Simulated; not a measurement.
# KCl: the cell at several levels of theory

How does the equilibrium cell of KCl as a honeycomb monolayer depend on the functional? It is relaxed with PBE, r2SCAN, PBEsol, LDA and HSE06. This is a trial cell built on a prototype, not taken from a measured structure, and it needn't be the compound's ground state.

The runs shown are made with an electronic-structure code. PAW datasets, plane waves, zero pressure. Computed, not measured; no magnetism was allowed, and the structure may never have been made.

**1. The system as given**

The sheet's in-plane cell has a = 4.627 Å, b = 4.627 Å (γ = 120.0°), and its outermost atoms lie 0.40 Å apart along the normal. Around K lie 3 Cl at 2.70 Å; around Cl lie 3 K at 2.70 Å.

The structure in full:

```
K Cl
1.0
     4.62733    0.00000    0.00000
    -2.31367    4.00739    0.00000
     0.00000    0.00000   16.00000
K Cl
1 1
Direct
  0.33333 0.66667 0.50000
  0.66667 0.33333 0.52500
```
Periodic in the plane only; c spans the vacuum.

**2. PBE: cell and atoms**

File input.yaml:

```yaml
crystal:
  lattice:
    - [4.6273321458, 0.0, 0.0]
    - [-2.3136660729, 4.00738719, 0.0]
    - [0.0, 0.0, 16.0]
  atoms:
    - { symbol: K, position: [0.3333333333, 0.6666666667, 0.5] }
    - { symbol: Cl, position: [0.6666666667, 0.3333333333, 0.525] }
  periodic: [true, true, false]
kpoints:
  mp_grid: { grid: [6, 6, 1] }
hamiltonian:
  xc: pbe
scf:
  occupations: { method: fermi_dirac, width: 0.02 }
relax:
  f_tol: 0.005
  cell: {}
```

The log of the run:

```text
Warning: crystal.periodic: the lattice vector that does not repeat stood 0.000° off the slab's normal, 16.000 Å along it as the deck builds it. The run solves the slab on a vector along the normal, 24.600 Å long, with every atom where it was (on the deck's vector they left 15.60 Å outside them, and the widest stretch free of ions among them is 0.40 Å). A fractional position that the run reports is one of the run's cell, which starts as this one, and not of the deck's: it goes into a deck with that cell's vectors. The slab on that cell runs as it stands in a deck that lists each atom with its symbol and moment, types crystal.periodic and leaves out crystal.checkpoint, crystal.saddle_side, crystal.structure_sha256, crystal.space_group, crystal.setting, crystal.reduce_to_primitive, crystal.supercell, crystal.defects and each atom's wyckoff. Where those keys changed the vectors of the plane, lay the indices of each lattice_plane and lattice_line anew on these rows. Along the normal they count this vector already. An outside_sphere can name other atoms there (type this run's as sites). In the order of the run's atom list the slab is: crystal.lattice: [[4.6273321458, 0.0, 0.0], [-2.3136660729, 4.00738719, 0.0], [0.0, -0.0, 24.6]]; position: [0.3333333333, 0.6666666667, 0.32520325203252026]; position: [0.6666666667, 0.3333333333, 0.3414634146341463];
crystal.periodic: the lattice vector that does not repeat stood 0.000° off the slab's normal, 16.000 Å along it as the deck builds it. The run solves the slab on a vector along the normal, 24.600 Å long, with every atom where it was (on the deck's vector they left 15.60 Å outside them, and the widest stretch free of ions among them is 0.40 Å). A fractional position that the run reports is one of the run's cell, which starts as this one, and not of the deck's: it goes into a deck with that cell's vectors. The slab on that cell runs as it stands in a deck that lists each atom with its symbol and moment, types crystal.periodic and leaves out crystal.checkpoint, crystal.saddle_side, crystal.structure_sha256, crystal.space_group, crystal.setting, crystal.reduce_to_primitive, crystal.supercell, crystal.defects and each atom's wyckoff. Where those keys changed the vectors of the plane, lay the indices of each lattice_plane and lattice_line anew on these rows. Along the normal they count this vector already. An outside_sphere can name other atoms there (type this run's as sites). In the order of the run's atom list the slab is: crystal.lattice: [[4.6273321458, 0.0, 0.0], [-2.3136660729, 4.00738719, 0.0], [0.0, -0.0, 24.6]]; position: [0.3333333333, 0.6666666667, 0.32520325203252026]; position: [0.6666666667, 0.3333333333, 0.3414634146341463];
Engine: dft, x86_64-unknown-linux-gnu
Pseudopotentials: kind: paw
Pseudopotential: K, paw, valence charge 9, recommended cutoff 420 eV (normal), K.paw
Pseudopotential: Cl, paw, valence charge 7, recommended cutoff 420 eV (normal), Cl.paw
Functional definition: PBE
  parameter kappa = 0.804
  parameter beta = 0.06672455060314922
  exchange = pbe_x(kappa = kappa, mu = beta*pi^2/3)
  correlation = pbe_c(beta = beta)
Crystal: 2 atoms, lattice volume = 456.170 Å³
Basis set: ecut = 420 eV, 8945 PW (Γ), exchange–correlation on 64×64×360 points (8 copies of the dense FFT grid, shifted against one another)
Bands: 12, of which v1, the nominal top of the filled ones, is band 8 counted from 1 (7 counted from 0)
Symmetry: 6 space group operations
Space group: P3m1 (ITA 156), of the structure as read, at distance tolerance 7.7e-5 Å
k-points: 7 of 36 (time reversal used)
Non-local potential: K, projectors of the file, l = 0: 3, l = 1: 2, l = 2: 2
Non-local potential: Cl, projectors of the file, l = 0: 2, l = 1: 2, l = 2: 2
PAW form: soft (Blöchl's): semilocal exchange-correlation on the pseudo side does not see the compensation charge
PAW one-centre angular grid: K, 110 points (default); XC on 64 Gauss nodes
PAW one-centre angular grid: Cl, 110 points (default); XC on 64 Gauss nodes
Initial density: superposition of atomic densities (neutral atoms: chi_scale 0, normalization atom), corrected by the library's trained network
Initial wavefunctions: pseudopotential atomic-orbital guess
Functional: x = pbe(κ = 0.804, μ = 0.2195149727645171), c = pbe(β = 0.06672455060314922)
SCF iter   1: F=—  HF=-2620.422832 eV  |F-HF|=—  |Δ(HF+E_count)|=         —  Δρ=2.88e-4  dr2=8.74e-4  ethr=1.77e-3  ⟨swp⟩=10.0  Hψ=754  notcnv=0
preconditioner: auto → none  [insulator: Δε(μ)=4.533 eV  Ē_g=13.244 eV  σ=0.020 eV  W_gap=1.00  n_scr=12 (ndim 8)  ℏωp=6.5 eV  f_vac=0.829  D(μ)=0.00/eV (n_scr^D=0)  ε∞_Penn≈1.2]
SCF iter   2: F=—  HF=-2620.425383 eV  |F-HF|=—  |Δ(HF+E_count)|=   2.55e-3  Δρ=1.41e-4  dr2=1.97e-4  ethr=5.46e-6  ⟨swp⟩=3.9  Hψ=273  notcnv=0
SCF iter   3: F=—  HF=-2620.426223 eV  |F-HF|=—  |Δ(HF+E_count)|=   8.40e-4  Δρ=6.80e-5  dr2=4.09e-5  ethr=1.23e-6  ⟨swp⟩=2.6  Hψ=160  notcnv=0
SCF iter   4: F=—  HF=-2620.426586 eV  |F-HF|=—  |Δ(HF+E_count)|=   3.64e-4  Δρ=1.29e-5  dr2=1.42e-6  ethr=2.55e-7  ⟨swp⟩=2.7  Hψ=180  notcnv=0
iter 5 did not close the SCF: its close was put off for the readings that it lacked (scf_convergence_deferred on its scf_iter line)
SCF iter   5: F=-2620.426611 eV  HF=-2620.426611 eV  |F-HF|=3.47e-7  |Δ(HF+E_count)|=   2.44e-5  Δρ=2.68e-6  dr2=3.45e-8  ethr=8.88e-9  ⟨swp⟩=2.3  Hψ=164  notcnv=0
SCF iter   6: F=-2620.426611 eV  HF=-2620.426611 eV  |F-HF|=1.11e-8  |Δ(HF+E_count)|=   3.47e-7  Δρ=9.85e-7  dr2=3.24e-9  ethr=2.16e-10  ⟨swp⟩=3.0  Hψ=362  notcnv=0
SCF 1 converged in 6 iterations: F = -2620.426611 eV  dr2 = 3.24e-9
relax step   1: F+E_penalty+E_count = -2620.42661107 eV  Δ(F+E_penalty+E_count) = +0.000e0 eV  max|allowed force component| = 1.136e-1 eV/Å  Δτ_max = 0.0000 Å  P = +3.110 N/m  Ω = 456.170 Å³  fix = [c, alpha, beta]  reactions: c +0.000 N/m  (6 SCF iters, dr2 threshold 1.00e-7 eV, accepted)
Crystal: 2 atoms, lattice volume = 495.703 Å³
Basis set: ecut = 420 eV, 9611 PW (Γ), exchange–correlation on 64×64×360 points (8 copies of the dense FFT grid, shifted against one another)
Initial density: handed on by an earlier stage of this run
Initial wavefunctions: those handed on with the density
iter 1 solved again at ethr=7.87e-5 eV; its pass at ethr=3.10e-3 eV (dr2=1.26e-2 eV) is discarded
SCF iter   1: F=—  HF=-2620.649142 eV  |F-HF|=—  |Δ(HF+E_count)|=         —  Δρ=1.01e-3  dr2=1.23e-2  ethr=7.87e-5  ⟨swp⟩=2.4  Hψ=809  notcnv=0
preconditioner: auto → Resta (q_TF=auto, 1.539 Å⁻¹)  ε∞=1.2  [insulator: Δε(μ)=4.600 eV  Ē_g=13.128 eV  σ=0.020 eV  W_gap=1.00  n_scr=30 (ndim 8)  ℏωp=6.2 eV  f_vac=0.836  D(μ)=0.00/eV (n_scr^D=0)  ε∞_Penn≈1.2  vacuum switching on, ρ_ref=1.2e-2 e/Å³]
SCF iter   2: F=—  HF=-2620.647352 eV  |F-HF|=—  |Δ(HF+E_count)|=   1.79e-3  Δρ=3.91e-4  dr2=1.30e-3  ethr=7.70e-5  ⟨swp⟩=3.3  Hψ=159  notcnv=0
SCF iter   3: F=—  HF=-2620.647931 eV  |F-HF|=—  |Δ(HF+E_count)|=   5.80e-4  Δρ=1.45e-4  dr2=1.72e-4  ethr=8.13e-6  ⟨swp⟩=3.4  Hψ=201  notcnv=0
SCF iter   4: F=—  HF=-2620.648060 eV  |F-HF|=—  |Δ(HF+E_count)|=   1.29e-4  Δρ=3.07e-5  dr2=5.02e-6  ethr=1.08e-6  ⟨swp⟩=4.0  Hψ=184  notcnv=0
SCF iter   5: F=-2620.648061 eV  HF=-2620.648061 eV  |F-HF|=3.25e-8  |Δ(HF+E_count)|=   8.66e-7  Δρ=7.77e-6  dr2=1.90e-7  ethr=1.25e-9  ⟨swp⟩=4.3  Hψ=403  notcnv=0
SCF 2 converged in 5 iterations: F = -2620.648061 eV  dr2 = 1.90e-7
relax step   2: F+E_penalty+E_count = -2620.64806109 eV  Δ(F+E_penalty+E_count) = -2.215e-1 eV  max|allowed force component| = 8.312e-2 eV/Å  Δτ_max = 0.0027 Å  P = +1.439 N/m  Ω = 495.703 Å³  energy of the carried Pulay correction = -4.652e-5 eV  fix = [c, alpha, beta]  reactions: c +0.000 N/m  (5 SCF iters, dr2 threshold 2.00e-7 eV, accepted)
Crystal: 2 atoms, lattice volume = 543.344 Å³
Basis set: ecut = 420 eV, 10685 PW (Γ), exchange–correlation on 64×64×360 points (8 copies of the dense FFT grid, shifted against one another)
iter 1 solved again at ethr=5.12e-4 eV; its pass at ethr=3.10e-3 eV (dr2=8.19e-2 eV) is discarded
SCF iter   1: F=—  HF=-2620.800692 eV  |F-HF|=—  |Δ(HF+E_count)|=         —  Δρ=1.55e-3  dr2=8.13e-2  ethr=5.12e-4  ⟨swp⟩=1.3  Hψ=833  notcnv=0
preconditioner: auto → Resta (q_TF=auto, 1.516 Å⁻¹)  ε∞=1.2  [insulator: Δε(μ)=4.818 eV  Ē_g=13.151 eV  σ=0.020 eV  W_gap=1.00  n_scr=28 (ndim 8)  ℏωp=6.0 eV  f_vac=0.837  D(μ)=0.00/eV (n_scr^D=0)  ε∞_Penn≈1.2  vacuum switching on, ρ_ref=1.3e-2 e/Å³]
SCF iter   2: F=—  HF=-2620.780460 eV  |F-HF|=—  |Δ(HF+E_count)|=   2.02e-2  Δρ=1.02e-3  dr2=7.82e-3  ethr=5.08e-4  ⟨swp⟩=3.7  Hψ=272  notcnv=0
SCF iter   3: F=—  HF=-2620.780760 eV  |F-HF|=—  |Δ(HF+E_count)|=   3.01e-4  Δρ=3.11e-4  dr2=1.31e-3  ethr=4.89e-5  ⟨swp⟩=4.6  Hψ=205  notcnv=0
SCF iter   4: F=—  HF=-2620.782012 eV  |F-HF|=—  |Δ(HF+E_count)|=   1.25e-3  Δρ=7.38e-5  dr2=3.11e-5  ethr=8.22e-6  ⟨swp⟩=3.9  Hψ=192  notcnv=0
SCF iter   5: F=—  HF=-2620.782031 eV  |F-HF|=—  |Δ(HF+E_count)|=   1.94e-5  Δρ=2.82e-5  dr2=5.07e-6  ethr=1.95e-7  ⟨swp⟩=2.7  Hψ=185  notcnv=0
SCF iter   6: F=-2620.782030 eV  HF=-2620.782030 eV  |F-HF|=9.74e-8  |Δ(HF+E_count)|=   1.07e-6  Δρ=4.67e-6  dr2=1.75e-7  ethr=1.25e-9  ⟨swp⟩=4.3  Hψ=382  notcnv=0
SCF 3 converged in 6 iterations: F = -2620.782030 eV  dr2 = 1.75e-7
relax step   3: F+E_penalty+E_count = -2620.78202990 eV  Δ(F+E_penalty+E_count) = -1.340e-1 eV  max|allowed force component| = 4.595e-2 eV/Å  Δτ_max = 0.1538 Å  P = +0.406 N/m  Ω = 543.344 Å³  energy of the carried Pulay correction = -9.773e-5 eV  fix = [c, alpha, beta]  reactions: c +0.000 N/m  (6 SCF iters, dr2 threshold 2.00e-7 eV, accepted)
Crystal: 2 atoms, lattice volume = 566.694 Å³
Basis set: ecut = 420 eV, 11069 PW (Γ), exchange–correlation on 64×64×360 points (8 copies of the dense FFT grid, shifted against one another)
iter 1 solved again at ethr=1.93e-4 eV; its pass at ethr=3.10e-3 eV (dr2=3.08e-2 eV) is discarded
SCF iter   1: F=—  HF=-2620.798932 eV  |F-HF|=—  |Δ(HF+E_count)|=         —  Δρ=8.65e-4  dr2=3.11e-2  ethr=1.93e-4  ⟨swp⟩=1.9  Hψ=768  notcnv=0
preconditioner: auto → Resta (q_TF=auto, 1.506 Å⁻¹)  ε∞=1.2  [insulator: Δε(μ)=4.812 eV  Ē_g=13.307 eV  σ=0.020 eV  W_gap=1.00  n_scr=40 (ndim 8)  ℏωp=5.8 eV  f_vac=0.835  D(μ)=0.00/eV (n_scr^D=0)  ε∞_Penn≈1.2  vacuum switching on, ρ_ref=1.3e-2 e/Å³]
SCF iter   2: F=—  HF=-2620.791605 eV  |F-HF|=—  |Δ(HF+E_count)|=   7.33e-3  Δρ=6.13e-4  dr2=2.79e-3  ethr=1.93e-4  ⟨swp⟩=4.1  Hψ=197  notcnv=0
SCF iter   3: F=—  HF=-2620.791903 eV  |F-HF|=—  |Δ(HF+E_count)|=   2.98e-4  Δρ=1.74e-4  dr2=4.31e-4  ethr=1.74e-5  ⟨swp⟩=4.3  Hψ=207  notcnv=0
SCF iter   4: F=—  HF=-2620.792301 eV  |F-HF|=—  |Δ(HF+E_count)|=   3.98e-4  Δρ=4.48e-5  dr2=1.14e-5  ethr=2.70e-6  ⟨swp⟩=3.7  Hψ=181  notcnv=0
SCF iter   5: F=—  HF=-2620.792278 eV  |F-HF|=—  |Δ(HF+E_count)|=   2.31e-5  Δρ=1.50e-5  dr2=1.27e-6  ethr=7.13e-8  ⟨swp⟩=2.3  Hψ=182  notcnv=0
SCF iter   6: F=-2620.792278 eV  HF=-2620.792278 eV  |F-HF|=4.51e-8  |Δ(HF+E_count)|=   4.63e-8  Δρ=3.34e-6  dr2=7.58e-8  ethr=1.25e-9  ⟨swp⟩=5.0  Hψ=327  notcnv=0
SCF 4 converged in 6 iterations: F = -2620.792278 eV  dr2 = 7.58e-8
relax step   4: F+E_penalty+E_count = -2620.79227761 eV  Δ(F+E_penalty+E_count) = -1.025e-2 eV  max|allowed force component| = 6.242e-2 eV/Å  Δτ_max = 0.1021 Å  P = -0.024 N/m  Ω = 566.694 Å³  energy of the carried Pulay correction = -1.211e-4 eV  fix = [c, alpha, beta]  reactions: c -0.000 N/m  (6 SCF iters, dr2 threshold 2.00e-7 eV, accepted)
Crystal: 2 atoms, lattice volume = 565.788 Å³
iter 1 solved again at ethr=4.30e-5 eV; its pass at ethr=3.10e-3 eV (dr2=6.87e-3 eV) is discarded
SCF iter   1: F=—  HF=-2620.797112 eV  |F-HF|=—  |Δ(HF+E_count)|=         —  Δρ=3.78e-4  dr2=6.79e-3  ethr=4.30e-5  ⟨swp⟩=2.7  Hψ=721  notcnv=0
preconditioner: auto → Resta (q_TF=auto, 1.506 Å⁻¹)  ε∞=1.2  [insulator: Δε(μ)=4.813 eV  Ē_g=13.353 eV  σ=0.020 eV  W_gap=1.00  n_scr=40 (ndim 8)  ℏωp=5.8 eV  f_vac=0.831  D(μ)=0.00/eV (n_scr^D=0)  ε∞_Penn≈1.2  vacuum switching on, ρ_ref=1.3e-2 e/Å³]
SCF iter   2: F=—  HF=-2620.795493 eV  |F-HF|=—  |Δ(HF+E_count)|=   1.62e-3  Δρ=2.85e-4  dr2=5.74e-4  ethr=4.24e-5  ⟨swp⟩=3.3  Hψ=174  notcnv=0
SCF iter   3: F=—  HF=-2620.795561 eV  |F-HF|=—  |Δ(HF+E_count)|=   6.79e-5  Δρ=7.63e-5  dr2=8.06e-5  ethr=3.59e-6  ⟨swp⟩=3.7  Hψ=182  notcnv=0
SCF iter   4: F=—  HF=-2620.795582 eV  |F-HF|=—  |Δ(HF+E_count)|=   2.03e-5  Δρ=2.32e-5  dr2=1.91e-6  ethr=5.04e-7  ⟨swp⟩=3.0  Hψ=149  notcnv=0
SCF iter   5: F=-2620.795584 eV  HF=-2620.795584 eV  |F-HF|=6.66e-8  |Δ(HF+E_count)|=   2.76e-6  Δρ=3.53e-6  dr2=9.68e-8  ethr=1.25e-9  ⟨swp⟩=5.1  Hψ=327  notcnv=0
SCF 5 converged in 5 iterations: F = -2620.795584 eV  dr2 = 9.68e-8
relax step   5: F+E_penalty+E_count = -2620.79558430 eV  Δ(F+E_penalty+E_count) = -3.307e-3 eV  max|allowed force component| = 4.571e-3 eV/Å  Δτ_max = 0.0492 Å  P = -0.000 N/m  Ω = 565.788 Å³  energy of the carried Pulay correction = -1.202e-4 eV  fix = [c, alpha, beta]  reactions: c -0.000 N/m  (5 SCF iters, dr2 threshold 2.00e-7 eV, accepted)
Basis set: ecut = 420 eV, 11069 PW (Γ), exchange–correlation on 72×72×360 points (8 copies of the dense FFT grid, shifted against one another)
Initial wavefunctions: pseudopotential atomic-orbital guess (no wavefunctions were taken with the density)
iter 1 solved again at ethr=3.24e-8 eV; its pass at ethr=3.10e-3 eV (dr2=5.18e-6 eV) is discarded
SCF iter   1: F=—  HF=-2620.796356 eV  |F-HF|=—  |Δ(HF+E_count)|=         —  Δρ=7.18e-5  dr2=3.56e-6  ethr=3.24e-8  ⟨swp⟩=5.7  Hψ=1069  notcnv=0
preconditioner: auto → Resta (q_TF=auto, 1.506 Å⁻¹)  ε∞=1.2  [insulator: Δε(μ)=4.767 eV  Ē_g=13.288 eV  σ=0.020 eV  W_gap=1.00  n_scr=40 (ndim 8)  ℏωp=5.8 eV  f_vac=0.831  D(μ)=0.00/eV (n_scr^D=0)  ε∞_Penn≈1.2  vacuum switching on, ρ_ref=1.3e-2 e/Å³]
SCF iter   2: F=—  HF=-2620.796595 eV  |F-HF|=—  |Δ(HF+E_count)|=   2.40e-4  Δρ=3.59e-5  dr2=8.23e-7  ethr=2.22e-8  ⟨swp⟩=3.0  Hψ=168  notcnv=0
SCF iter   3: F=—  HF=-2620.796710 eV  |F-HF|=—  |Δ(HF+E_count)|=   1.15e-4  Δρ=3.56e-6  dr2=5.15e-8  ethr=5.14e-9  ⟨swp⟩=2.3  Hψ=163  notcnv=0
SCF iter   4: F=—  HF=-2620.796712 eV  |F-HF|=—  |Δ(HF+E_count)|=   1.35e-6  Δρ=7.10e-7  dr2=1.69e-9  ethr=3.22e-10  ⟨swp⟩=2.1  Hψ=140  notcnv=0
SCF iter   5: F=—  HF=-2620.796712 eV  |F-HF|=—  |Δ(HF+E_count)|=   5.56e-8  Δρ=2.34e-7  dr2=1.09e-10  ethr=1.06e-11  ⟨swp⟩=3.0  Hψ=150  notcnv=0
SCF iter   6: F=—  HF=-2620.796712 eV  |F-HF|=—  |Δ(HF+E_count)|=   1.43e-9  Δρ=6.55e-8  dr2=2.25e-11  ethr=1.00e-12  ⟨swp⟩=11.6  Hψ=590  notcnv=0
SCF iter   7: F=-2620.796712 eV  HF=-2620.796712 eV  |F-HF|=1.96e-10  |Δ(HF+E_count)|=  5.55e-11  Δρ=1.27e-8  dr2=7.24e-13  ethr=1.00e-12  ⟨swp⟩=6.6  Hψ=401  notcnv=0
SCF 6 converged in 7 iterations: F = -2620.796712 eV  dr2 = 7.24e-13
relax step   6: F+E_penalty+E_count = -2620.79671161 eV  Δ(F+E_penalty+E_count) = -1.127e-3 eV  max|allowed force component| = 4.637e-3 eV/Å  Δτ_max = 0.0000 Å  P = +0.013 N/m  Ω = 565.788 Å³  fix = [c, alpha, beta]  reactions: c +0.000 N/m  stress off target by 1.34e-2 N/m on what of the cell is left free  SCF on the basis re-selected at this cell (its energy is not comparable with the rows above)  (7 SCF iters)
basis re-selected at this cell: Δ(F+E_penalty+E_count) = -1.127e-3 eV, ΔP = +0.014 N/m vs the last step (what re-selecting the basis moved, of the pressure what is left beyond the Pulay correction that the steps carried, after the strain that the cell walked since its last selection, with what the two solves' SCF thresholds leave and, on support functions, any second-order correction that the steps lacked; it is no measure of the basis error at this ecutwfc). The dense FFT grid was sized anew with the basis: this SCF ran on 36×36×180 points, the steps before it on 32×32×180, so part of this shift can come from that change (see relax.cell in the input reference). This SCF's stress stands 1.34e-2 N/m from its target on what of the cell is left free (relax.cell.stress_2d_tol is 5.00e-2 N/m) and its largest allowed force component is 4.64e-3 eV/Å (relax.f_tol is 5.00e-3 eV/Å): within both
SCF converged after 7 iterations
Free energy (F): -2620.796712 eV
Harris-Foulkes:  -2620.796712 eV  (|F-HF|=1.96e-10)
Internal energy: -2620.796712 eV  (E = F + TS)
E sigma→0 (E₀):  -2620.796712 eV
Fermi energy:    -3.742248 eV
--- Per-component energies (eV) ---
  E_band       = -246.085053
  E_kinetic    = 415.513636
  E_local      = -6517.296274  (includes V_loc(G=0)·N_el)
  E_nonlocal   = 41.035579
  E_hartree    = 3063.964963
  E_xc         = -242.813434
  E_vxc        = -287.529488  (∫ρ·V_xc dr)
  E_paw        = -1441.148726  (= ΣΔE_a)
  E_vpaw       = -25.738511  (= ΣTr[D̂ρ^β])
  E_aug_tail   = 0.000086  (compensation charges beyond the density's cutoff)
  E_ewald      = 2059.947459
  E_smearing   = -0.000000  (= −TS)
  E_closure    = 0.000000  (closes the sum)
  Σ components = -2620.796712   (vs F -2620.796712, Δ=0.00e0)
--- Forces (eV/Å), atoms counted from 1 ---
  atom   1  K     -0.00000000     0.00000000    -0.00463680
  atom   2  Cl     0.00000000    -0.00000000     0.00463692
  max |Σ_I F_I| component: 1.20e-7 eV/Å
--- 2D stress c σ (N/m, compression-positive) ---
        0.013416       0.000000      -0.000000
        0.000000       0.013416       0.000000
       -0.000000       0.000000       0.000000
  P = ½ c Tr σ = 0.0134 N/m
--- Band table (eV; the first three rows and the last of 7) ---
  k-point 0: bands = ["-33.9177", "-17.9324", "-17.5028", "-17.3840", "-17.3840", "-6.3529", "-6.3529", "-6.1749", "-1.3916 (-1.3916°)", "-0.3259 (-0.3311°)", "0.2780", "0.6171"]
  k-point 1: bands = ["-33.9173", "-18.0504", "-17.5019", "-17.3869", "-17.2532", "-6.4151", "-6.3259", "-6.1717", "-1.1088 (-1.1088°)", "-0.1528 (-0.1570°)", "0.5064", "0.8072"]
  k-point 2: bands = ["-33.9165", "-18.2106", "-17.5001", "-17.3927", "-17.0676", "-6.5218", "-6.2714", "-6.1652", "-0.3850 (-0.3851°)", "0.3358 (0.3340°)", "1.1450", "1.3551"]
  k-point 6: bands = ["-33.9160", "-18.2995", "-17.4987", "-17.4084", "-16.9483", "-6.5185", "-6.3032", "-6.1596", "0.6382 (0.6382°)", "0.9164 (0.9164°)", "1.0431", "1.5257"]
  ° read free of the cell's end (the report's vacuum.weakly_bound_levels)
--- Relaxed structure (5 steps of the walk, 5 accepted, 1 SCFs on fresh bases) ---
  F+E_penalty+E_count = -2620.79671161 eV   max|allowed force component| = 4.637e-3 eV/Å   (the final SCF, on the basis selected at the relaxed cell)
  cell:  # Å, volume = 565.7883 Å³
    - [5.153402902308541, -3.0871959531602583e-34, 3.0173891948103742e-80]
    - [-2.5767014511542703, 4.462977829335652, -3.938276978569237e-80]
    - [1.6041159755478418e-79, -1.491438779005341e-79, 24.6]
  atoms:
    - { symbol: K, position: [0.33333333333333326, 0.6666666666666665, 0.3334962321328946] }
    - { symbol: Cl, position: [0.6666666666666665, 0.3333333333333332, 0.33317043453377204] }
```

Run time: 17 s. Hardware: 1 × NVIDIA H100 80GB HBM3 with 2 threads of AMD EPYC 7R13 (Zen 3), shared host; peak host memory 1.2 GiB.

The steps:

| step | energy change (meV/atom) | largest force (eV/Å) | area (Å²/atom) |
| --- | --- | --- | --- |
| 1 | 0.0 | 0.1136 | 9.272 |
| 2 | -110.7 | 0.0831 | 10.075 |
| 3 | -177.7 | 0.0459 | 11.044 |
| 4 | -182.8 | 0.0624 | 11.518 |
| 5 | -184.5 | 0.0046 | 11.500 |
| 6 | -185.1 | 0.0046 | 11.500 |

The table lists every geometry solved, with passes on a fresh basis, whose energies don't compare exactly with the rows above.

|  | before | after | change |
| --- | --- | --- | --- |
| a (Å) | 4.627 | 5.153 | +11.37 % |
| area (Å²/atom) | 9.272 | 11.500 | +24.03 % |
| shortest distance (Å) | 2.701 | 2.975 | +10.14 % |
| thickness (Å) | 0.400 | 0.008 | -0.392 Å |

(Part 1 of 2 ends here.)
